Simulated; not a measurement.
**BAs (P6_3mc): comparison of functionals at one structure**

A script is to give a comparison of functionals at one structure; the system is BAs (P6_3mc).

Computed with an electronic-structure code through its Python package. The levels of theory stand in the script.

## 1. Starting point

It takes space group P6_3mc (No. 186, hexagonal). The conventional cell has a = 3.391 Å, b = 3.391 Å, c = 5.610 Å, α = 90.00°, β = 90.00°, γ = 120.00°. B (site symmetry 3m) has 4 As at 2.08 to 2.10 Å as nearest neighbours. As (site symmetry 3m) has 4 B at 2.08 to 2.10 Å as nearest neighbours.

The script holds or builds the structure itself.

## 2. The script

The input, bas_xc.py:

```python
import csv

import dft as az
from ase import Atoms

atoms = Atoms(
    ['B', 'B', 'As', 'As'],
    scaled_positions=[
        [1 / 3, 2 / 3, 0.374676],
        [2 / 3, 1 / 3, 0.874676],
        [1 / 3, 2 / 3, 0.000323],
        [2 / 3, 1 / 3, 0.500323],
    ],
    cell=[
        [3.390934, 0.0, 0.0],
        [-1.695467, 2.936635, 0.0],
        [0.0, 0.0, 5.609546],
    ],
    pbc=True,
)
structure = az.Crystal.from_ase(atoms)

calculation = (
    structure.calculation()
    .occupations('fixed')
    .basis(450)
    .kpoints(12, 12, 4, center='gamma')
    .band_table()
)

rows = []
for value in ['blyp', 'pbesol', 'lda']:
    data = calculation.functional(value).run(threads=1).report
    rows.append((value, data['free_energy_ev'] / len(data['lattice']['sites']), data['n_iterations'], data['gap_by_band_count_ev'], data['n_kpoints']))

with open('xc.csv', 'w', newline='') as handle:
    writer = csv.writer(handle)
    writer.writerow(['functional', 'F/atom (eV)', 'iterations', 'gap by band count (eV)', 'k-points'])
    writer.writerows([round(v, 5) if isinstance(v, float) else v for v in row] for row in rows)
print(open('xc.csv').read())
```

## 3. The run

Launch:

```bash
$ python bas_xc.py
```

The program printed:

```text
functional,F/atom (eV),iterations,gap by band count (eV),k-points
blyp,-2511.49395,7,1.38527,57
pbesol,-2482.87117,7,1.04845,57
lda,-2461.74056,6,1.09676,57
```

Wall time 16 s (1 thread of Arm Neoverse V2, shared host); peak memory 0.43 GiB.

## 4. The engine's runs

From the records of these 3 runs:

```
run  functional  energy (eV/atom)  gap on the mesh (eV)  SCF cycles  CPU time (s)
  1        blyp        -2511.4940                  1.39           7           5.6
  2      pbesol        -2482.8712                  1.05           7           5.2
  3         lda        -2461.7406                  1.10           6             5
```

Totals under unlike functionals or potentials can't be compared directly.

## 5. What came out

| quantity | value |
| --- | --- |
| runs compared | 3 |
| gap on the mesh | 1.05 (pbesol) to 1.39 eV (blyp) |

The gap on the mesh runs from 1.05 eV (pbesol) to 1.39 eV (blyp). What to keep in mind:
- This cell is a computed structure, which may not be the phase found in nature.
- Levels are Kohn-Sham eigenvalues on this mesh, without spin-orbit coupling.
- Total energies of different functionals can't be compared; pressures, moments and gaps at this one structure can.
